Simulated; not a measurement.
# SnO (wurtzite type): Wannier functions and tight-binding models, part 2 of 4

Aim: build maximally localised Wannier functions for SnO (wurtzite type) from several sets of trial orbitals, and check spreads and centres, and how well the models interpolate the bands. The runs, in order: PBE, anion s p, 6×6×2; PBE, anion s p, 12×12×4; PBE, anion p, 6×6×2; r2SCAN, anion s p, 6×6×2; r2SCAN, anion p, 6×6×2; HSE06, anion s p, 6×6×2; HSE06, cation s and anion p, disentangled, 6×6×2 (level, trial orbitals, Wannier mesh).

Plane waves, PAW; no spin-orbit coupling unless a run is so named. Earlier steps stand in the parts before.

### 4 PBE, anion p, 6×6×2

The input, input.yaml:

```yaml
crystal:
  lattice:
    - [3.2981563157, 0.0, 0.0]
    - [-1.6490781578, 2.856287155, 0.0]
    - [0.0, 0.0, 9.2163706585]
  atoms:
    - { symbol: Sn, position: [0.3333333333, 0.6666666667, -0.0066374709] }
    - { symbol: Sn, position: [0.6666666667, 0.3333333333, 0.4933625291] }
    - { symbol: O, position: [0.3333333333, 0.6666666667, 0.3816374709] }
    - { symbol: O, position: [0.6666666667, 0.3333333333, 0.8816374709] }
kpoints:
  mp_grid: { grid: [9, 9, 2] }
  band_path:
    path:
      - [[0.0, 0.0, 0.0], [0.5, 1.085722710158e-18, -6.980977335087e-19], [0.3333333333333, 0.3333333333333, 1.224423747608e-20], [0.0, 0.0, 0.0], [1.406710000348e-36, -9.001343608197e-36, 0.5], [0.5, 1.154687108409e-18, 0.5], [0.3333333333333, 0.3333333333333, 0.5], [1.406710000348e-36, -9.001343608197e-36, 0.5]]
      - [[0.5, 1.154687108409e-18, 0.5], [0.5, 1.085722710158e-18, -6.980977335087e-19]]
      - [[0.3333333333333, 0.3333333333333, 0.5], [0.3333333333333, 0.3333333333333, 1.224423747608e-20]]
    npoints: 10
hamiltonian:
  xc: pbe
scf:
  occupations: { method: fixed }
  n_extra_bands: 6
output:
  forces: false
  stress: false
  eigenvalues: true
  wannier:
    kmesh: [6, 6, 2]
    projections: [{ species: O, l: p, shell: 2 }]
    minimise: true
    write_hr: true
    conv_tol: 1.0e-08
    max_iter: 3000
```

Launch:

```bash
dft run input.yaml --threads 4 --pin off --max-ram 3686MiB --backend cpu --events-out ev --progress --plain --runs-dir out
```

The log of the run:

```text
Warning: RAYON_NUM_THREADS=4 ignored (pool sized by the plan → 4); use --threads N
scf.n_extra_bands = 6 over 20 filled bands (N_el = 40.0): the run solves 26 bands
Engine: dft, x86_64-unknown-linux-gnu
Pseudopotentials: kind: paw
Pseudopotential: Sn, paw, valence charge 14, recommended cutoff 420 eV (normal), Sn.paw
Pseudopotential: O, paw, valence charge 6, recommended cutoff 420 eV (normal), O.paw
Functional definition: PBE
  parameter kappa = 0.804
  parameter beta = 0.06672455060314922
  exchange = pbe_x(kappa = kappa, mu = beta*pi^2/3)
  correlation = pbe_c(beta = beta)
Crystal: 4 atoms, lattice volume = 86.823 Å³
Basis set: ecut = 420 eV, 1735 PW (Γ)
Bands: 26, of which v1, the nominal top of the filled ones, is band 20 counted from 1 (19 counted from 0)
Symmetry: 12 space group operations
Space group: P63mc (ITA 186), of the structure as read, at distance tolerance 4.4e-5 Å
k-points: 24 of 162
Non-local potential: Sn, projectors of the file, l = 0: 2, l = 1: 2, l = 2: 2, l = 3: 2
Non-local potential: O, projectors of the file, l = 0: 2, l = 1: 2, l = 2: 1
PAW form: soft (Blöchl's): semilocal exchange-correlation on the pseudo side does not see the compensation charge
PAW one-centre angular grid: Sn, 590 points (default); XC on 64 Gauss nodes
PAW one-centre angular grid: O, 110 points (default); XC on 64 Gauss nodes
Initial density: superposition of atomic densities (neutral atoms: chi_scale 0, normalization atom), corrected by the library's trained network
Initial wavefunctions: pseudopotential atomic-orbital guess
Functional: x = pbe(κ = 0.804, μ = 0.2195149727645171), c = pbe(β = 0.06672455060314922)
SCF iter   1: F=—  HF=-13182.114095 eV  |F-HF|=—  |Δ(HF+E_count)|=         —  Δρ=3.46e-3  dr2=8.65e-3  ethr=1.77e-3  ⟨swp⟩=4.9  Hψ=2496  notcnv=0  defer=96
preconditioner: auto → Resta (q_TF=auto, 2.398 Å⁻¹)  ε∞=2.8  [insulator: Δε(μ)=1.438 eV  Ē_g=18.717 eV  n_scr=24 (ndim 8)  ℏωp=25.2 eV  f_vac=0.155  ε∞_Penn≈2.8]
SCF iter   2: F=—  HF=-13182.114353 eV  |F-HF|=—  |Δ(HF+E_count)|=   2.58e-4  Δρ=1.97e-3  dr2=2.13e-3  ethr=2.16e-5  ⟨swp⟩=2.9  Hψ=1348  notcnv=0  defer=96
SCF iter   3: F=—  HF=-13182.115387 eV  |F-HF|=—  |Δ(HF+E_count)|=   1.03e-3  Δρ=3.94e-4  dr2=1.59e-4  ethr=5.32e-6  ⟨swp⟩=2.0  Hψ=819  notcnv=0  defer=96
SCF iter   4: F=—  HF=-13182.115478 eV  |F-HF|=—  |Δ(HF+E_count)|=   9.12e-5  Δρ=3.24e-4  dr2=9.41e-5  ethr=3.98e-7  ⟨swp⟩=2.9  Hψ=1129  notcnv=0  defer=96
SCF iter   5: F=—  HF=-13182.115471 eV  |F-HF|=—  |Δ(HF+E_count)|=   7.33e-6  Δρ=9.74e-5  dr2=6.15e-6  ethr=2.35e-7  ⟨swp⟩=2.0  Hψ=777  notcnv=0  defer=60
SCF iter   6: F=—  HF=-13182.115477 eV  |F-HF|=—  |Δ(HF+E_count)|=   6.43e-6  Δρ=1.56e-5  dr2=2.88e-7  ethr=1.54e-8  ⟨swp⟩=2.0  Hψ=771  notcnv=0  defer=61
SCF iter   7: F=-13182.115478 eV  HF=-13182.115478 eV  |F-HF|=4.25e-8  |Δ(HF+E_count)|=   6.12e-7  Δρ=3.83e-6  dr2=1.59e-8  ethr=2.50e-10  ⟨swp⟩=8.5  Hψ=2609  notcnv=0
SCF 1 converged in 7 iterations: F = -13182.115478 eV  dr2 = 1.59e-8
NSCF: frozen V_eff on 93 k-points
NSCF: frozen V_eff on 17 k-points
the Wannier pass solved 17 of the 72 points of its mesh, and has the states at the others by symmetry: states obtained by the crystal's operations at points that were solved too leave a residual of 2.23e-13 eV (read by the count's bands and the next), within 6.67e-6 eV
SCF converged after 7 iterations
Free energy (F): -13182.115478 eV
Harris-Foulkes:  -13182.115478 eV  (|F-HF|=4.25e-8)
Internal energy: -13182.115478 eV  (E = F + TS)
E sigma→0 (E₀):  -13182.115478 eV
Fermi energy:    6.183031 eV
--- Per-component energies (eV) ---
  E_band       = -299.535892
  E_kinetic    = 722.092960
  E_local      = -3381.363536  (includes V_loc(G=0)·N_el)
  E_nonlocal   = 31.965695
  E_hartree    = 1743.884388
  E_xc         = -912.516146
  E_vxc        = -379.794081  (∫ρ·V_xc dr)
  E_paw        = -8587.705108  (= ΣΔE_a)
  E_vpaw       = -780.209487  (= ΣTr[D̂ρ^β])
  E_aug_tail   = 0.004789  (compensation charges beyond the density's cutoff)
  E_ewald      = -2798.478520
  E_smearing   = -0.000000  (= −TS)
  E_closure    = -0.000000  (closes the sum)
  Σ components = -13182.115478   (vs F -13182.115478, Δ=0.00e0)
--- Band table (eV; the first three rows and the last of 24) ---
  k-point 0: bands = ["-14.7218", "-14.7218", "-14.7217", "-14.7217", "-14.7058", "-14.7024", "-14.5261", "-14.5261", "-14.5257", "-14.5257", "-12.3305", "-12.2958", "-0.9390", "-0.4766", "3.5345", "3.5345", "3.5491", "3.5491", "4.0429", "5.1682", "7.6043", "8.8971", "13.7759", "14.8375", "14.8375", "14.9214"]
  k-point 1: bands = ["-14.7218", "-14.7218", "-14.7218", "-14.7218", "-14.7041", "-14.7041", "-14.5259", "-14.5259", "-14.5259", "-14.5259", "-12.3131", "-12.3131", "-0.7220", "-0.7220", "3.5423", "3.5423", "3.5423", "3.5423", "4.5600", "4.5600", "8.2671", "8.2671", "14.8785", "14.8785", "14.8785", "14.8785"]
  k-point 2: bands = ["-14.7937", "-14.7914", "-14.6997", "-14.6996", "-14.6589", "-14.6579", "-14.5482", "-14.5472", "-14.5292", "-14.5287", "-12.1937", "-12.1608", "-0.8432", "-0.4362", "2.9972", "3.1286", "3.4354", "3.4529", "4.2619", "5.3985", "8.0762", "9.3741", "13.3762", "13.4916", "13.9566", "14.6734"]
  k-point 23: bands = ["-15.0864", "-15.0864", "-14.6187", "-14.6187", "-14.5941", "-14.5941", "-14.5826", "-14.5826", "-14.4963", "-14.4963", "-10.9378", "-10.9378", "-0.5747", "-0.5747", "1.1235", "1.1235", "2.9038", "2.9038", "6.1515", "6.1515", "8.5829", "8.5829", "10.1720", "10.1720", "12.8660", "12.8660"]
Wannier search: line search 1 of at most 3000: gauge-dependent spread (as the search counts it) 3.1953232 Å², largest recent change 6.3e-1 Å² and fall left 7.4e-3 Å² against conv_tol 1.0e-8 Å², 0 stops escaped
```

Wall time 1.2 s (4 threads of AMD EPYC 9R45 (Zen 5), shared host); peak memory 0.45 GiB.

wannier.win, as written (k points left out):

```
! dft wannier90 interface
! projections by site (counted from 0) and shell: 2 2P, 3 2P
! states of the run's bands (counted from 1): 15-20
! their least projectability: 0.2058
num_bands = 6
num_wann  = 6
num_iter  = 2000
conv_tol = 1e-8
conv_window = 5
guiding_centres = true
write_hr = true

begin unit_cell_cart
Ang
  3.29815631567212  -2.886740549104815e-11  0.0
  -1.64907815781106  2.856287155038578  0.0
  0.0  0.0  9.2163706585
end unit_cell_cart

begin atoms_frac
Sn  0.3333333333333333  0.6666666666666666  -0.0066374709
Sn  0.6666666666666666  0.3333333333333333  0.4933625291
O  0.3333333333333333  0.6666666666666666  0.3816374709
O  0.6666666666666666  0.3333333333333333  0.8816374709
end atoms_frac

mp_grid = 6 6 2
```

wannier.win names the bands that the functions span: 15-20 (counted from 1; 20 are filled).

The head of wannier.spreads.toml:

```toml
omega_i_ang2 = 15.972375736319407
omega_d_ang2 = 0.3880731286615402
omega_od_ang2 = 1.9257258859381212
omega_total_ang2 = 18.286174750919066
least_projectability = 0.20580951585582427
b_vectors_match_mmn = true
n_iter = 33
converged = true
rejected_fitted_steps = 1
```

The functions (centres in Å, on-site energies from the top of the filled bands):

| n | x | y | z | spread (Å²) | on-site (eV) | nearest atoms | distance (Å) |
| --- | --- | --- | --- | --- | --- | --- | --- |
| 1 | -0.520 | 1.604 | 3.922 | 3.048 | -2.693 | O3 | 0.72 |
| 2 | 0.520 | 1.604 | 3.922 | 3.048 | -2.693 | O3 | 0.72 |
| 3 | 0.000 | 2.505 | 3.922 | 3.048 | -2.693 | O3 | 0.72 |
| 4 | 2.169 | 1.252 | 8.530 | 3.048 | -2.693 | O4 | 0.72 |
| 5 | 1.129 | 1.252 | 8.530 | 3.048 | -2.693 | O4 | 0.72 |
| 6 | 1.649 | 0.351 | 8.530 | 3.048 | -2.693 | O4 | 0.72 |

The largest hoppings ⟨m, 0|H|n, R⟩, one of each Hermitian pair (signs follow the phases of the functions):

| m | n | R | distance (Å) | t (eV) |
| --- | --- | --- | --- | --- |
| 3 | 1 | 1 1 0 | 2.26 | 0.958 |
| 4 | 6 | 1 1 0 | 2.26 | -0.958 |
| 5 | 6 | 0 1 0 | 2.26 | 0.958 |
| 2 | 1 | 1 0 0 | 2.26 | 0.958 |
| 4 | 5 | 1 0 0 | 2.26 | -0.958 |
| 3 | 2 | 0 1 0 | 2.26 | 0.958 |
| 4 | 6 | 2 2 0 | 5.56 | 0.276 |
| 3 | 1 | 2 2 0 | 5.56 | -0.276 |

Interpolated bands at the corners of the path, eV from the top of the filled bands:

| point | e1 | e2 | e3 | e4 | e5 | e6 |
| --- | --- | --- | --- | --- | --- | --- |
| Γ | -2.68 | -2.68 | -2.66 | -2.66 | -2.17 | -1.04 |
| M | -3.96 | -3.67 | -3.49 | -3.45 | -0.80 | -0.27 |
| K | -5.14 | -5.04 | -3.32 | -3.32 | -0.03 | -0.03 |
| Γ | -2.68 | -2.68 | -2.66 | -2.66 | -2.17 | -1.04 |
| A | -2.67 | -2.67 | -2.67 | -2.67 | -1.65 | -1.65 |
| L | -3.81 | -3.81 | -3.47 | -3.47 | -0.59 | -0.59 |
| H | -5.09 | -5.09 | -3.31 | -3.31 | -0.06 | -0.06 |
| A | -2.67 | -2.67 | -2.67 | -2.67 | -1.65 | -1.65 |
| L | -3.81 | -3.81 | -3.47 | -3.47 | -0.59 | -0.59 |
| M | -3.96 | -3.67 | -3.49 | -3.45 | -0.80 | -0.27 |
| H | -5.09 | -5.09 | -3.31 | -3.31 | -0.06 | -0.06 |
| K | -5.14 | -5.04 | -3.32 | -3.32 | -0.03 | -0.03 |

Along the path each interpolated band stays within 0.03, 0.03, 0.02, 0.02, 0.04, 0.06 eV of the nearest computed level, from the lowest band up.

The least projectability is 0.21: some state is hardly reached by the trial orbitals.

### 5 r2SCAN, anion s p, 6×6×2

Changes to input.yaml since step 4:

```diff
@@ -19,3 +19,3 @@
 hamiltonian:
-  xc: pbe
+  xc: r2scan
 scf:
@@ -29,3 +29,3 @@
     kmesh: [6, 6, 2]
-    projections: [{ species: O, l: p, shell: 2 }]
+    projections: [{ species: O, l: s, shell: 2 }, { species: O, l: p, shell: 2 }]
     minimise: true
```

Launch:

```bash
dft run input.yaml --threads 4 --pin off --max-ram 3686MiB --backend cpu --events-out ev --progress --plain --runs-dir out
```

The log of the run, cut to the lines that bear on the results:

```text
Warning: RAYON_NUM_THREADS=4 ignored (pool sized by the plan → 4); use --threads N
scf.n_extra_bands = 6 over 20 filled bands (N_el = 40.0): the run solves 26 bands
[...]
[... 1 set-up line as earlier in the session ...]
Pseudopotential: Sn, paw, valence charge 14, recommended cutoff 500 eV (meta_gga), Sn.paw
Pseudopotential: O, paw, valence charge 6, recommended cutoff 500 eV (meta_gga), O.paw
Functional definition: r2SCAN
[...]
Crystal: 4 atoms, lattice volume = 86.823 Å³
[...]
SCF converged after 7 iterations
Free energy (F): -13213.146736 eV
[...]
E sigma→0 (E₀):  -13213.146736 eV
Fermi energy:    5.967914 eV
[...]
--- Band table (eV; the first three rows and the last of 24) ---
[... band rows left out ...]
[...]
Wannier search: line search 1 of at most 3000: gauge-dependent spread (as the search counts it) 4.4028034 Å², largest recent change 9.3e-1 Å² and fall left 1.8e-2 Å² against conv_tol 1.0e-8 Å², 0 stops escaped
```

Wall time 2.3 s (4 threads of AMD EPYC 9R45 (Zen 5), shared host); peak memory 0.6 GiB.

wannier.win names the bands that the functions span: 11-12, 15-20 (counted from 1; 20 are filled).

The head of wannier.spreads.toml:

```toml
omega_i_ang2 = 17.159083726557782
omega_d_ang2 = 0.5515429058974451
omega_od_ang2 = 1.7318917789605421
omega_total_ang2 = 19.44251841141577
least_projectability = 0.1942663853086028
b_vectors_match_mmn = true
n_iter = 28
converged = true
rejected_fitted_steps = 2
```

The functions (centres in Å, on-site energies from the top of the filled bands):

| n | x | y | z | spread (Å²) | on-site (eV) | nearest atoms | distance (Å) |
| --- | --- | --- | --- | --- | --- | --- | --- |
| 1 | 0.000 | 1.904 | 3.362 | 1.680 | -10.835 | O3 | 0.15 |
| 2 | 1.649 | 0.952 | 7.971 | 1.680 | -10.835 | O4 | 0.15 |
| 3 | 0.622 | 1.545 | 4.058 | 2.680 | -5.476 | O3 | 0.90 |
| 4 | -0.622 | 1.545 | 4.058 | 2.680 | -5.476 | O3 | 0.90 |
| 5 | 0.000 | 2.623 | 4.058 | 2.680 | -5.476 | O3 | 0.90 |
| 6 | 1.027 | 1.311 | 8.667 | 2.680 | -5.476 | O4 | 0.90 |
| 7 | 2.271 | 1.311 | 8.667 | 2.680 | -5.476 | O4 | 0.90 |
| 8 | 1.649 | 0.234 | 8.667 | 2.680 | -5.476 | O4 | 0.90 |

Along the path each interpolated band stays within 0.00, 0.00, 0.03, 0.03, 0.02, 0.02, 0.05, 0.06 eV of the nearest computed level, from the lowest band up.

The least projectability is 0.19: some state is hardly reached by the trial orbitals.

### 6 r2SCAN, anion p, 6×6×2

Changes to input.yaml since step 5:

```diff
@@ -29,3 +29,3 @@
     kmesh: [6, 6, 2]
-    projections: [{ species: O, l: s, shell: 2 }, { species: O, l: p, shell: 2 }]
+    projections: [{ species: O, l: p, shell: 2 }]
     minimise: true
@@ -34 +34,5 @@
     max_iter: 3000
+  write_density: true
+  write_potential: true
+  elf: true
+  volumetric_format: npy
```

Launch:

```bash
dft run input.yaml --threads 4 --pin off --max-ram 3686MiB --backend cpu --events-out ev --progress --plain --runs-dir out
```

The log of the run, cut to the lines that bear on the results:

```text
Warning: RAYON_NUM_THREADS=4 ignored (pool sized by the plan → 4); use --threads N
scf.n_extra_bands = 6 over 20 filled bands (N_el = 40.0): the run solves 26 bands
[...]
[... 4 set-up lines as earlier in the session ...]
[...]
Crystal: 4 atoms, lattice volume = 86.823 Å³
[...]
SCF converged after 7 iterations
Free energy (F): -13213.146736 eV
[...]
E sigma→0 (E₀):  -13213.146736 eV
Fermi energy:    5.967914 eV
[...]
--- Band table (eV; the first three rows and the last of 24) ---
[... band rows left out ...]
[...]
Wannier search: line search 1 of at most 3000: gauge-dependent spread (as the search counts it) 3.3222911 Å², largest recent change 6.4e-1 Å² and fall left 7.7e-3 Å² against conv_tol 1.0e-8 Å², 0 stops escaped
```

It took 2.5 s on 4 threads of AMD EPYC 9R45 (Zen 5), shared host; peak memory 0.6 GiB.

wannier.win names the bands that the functions span: 15-20 (counted from 1; 20 are filled).

The head of wannier.spreads.toml:

```toml
omega_i_ang2 = 15.791905801930952
omega_d_ang2 = 0.38747804530693514
omega_od_ang2 = 2.0285982380096783
omega_total_ang2 = 18.207982085247565
least_projectability = 0.1950305735183531
b_vectors_match_mmn = true
n_iter = 32
converged = true
rejected_fitted_steps = 1
```

The functions (centres in Å, on-site energies from the top of the filled bands):

| n | x | y | z | spread (Å²) | on-site (eV) | nearest atoms | distance (Å) |
| --- | --- | --- | --- | --- | --- | --- | --- |
| 1 | -0.524 | 1.602 | 3.927 | 3.035 | -2.848 | O3 | 0.73 |
| 2 | 0.524 | 1.602 | 3.927 | 3.035 | -2.848 | O3 | 0.73 |
| 3 | 0.000 | 2.509 | 3.927 | 3.035 | -2.848 | O3 | 0.73 |
| 4 | 2.173 | 1.254 | 8.535 | 3.035 | -2.848 | O4 | 0.73 |
| 5 | 1.125 | 1.254 | 8.535 | 3.035 | -2.848 | O4 | 0.73 |
| 6 | 1.649 | 0.347 | 8.535 | 3.035 | -2.848 | O4 | 0.73 |

Along the path each interpolated band stays within 0.03, 0.03, 0.02, 0.02, 0.05, 0.06 eV of the nearest computed level, from the lowest band up.

The least projectability is 0.20: some state is hardly reached by the trial orbitals.

(Part 2 of 4 ends here.)
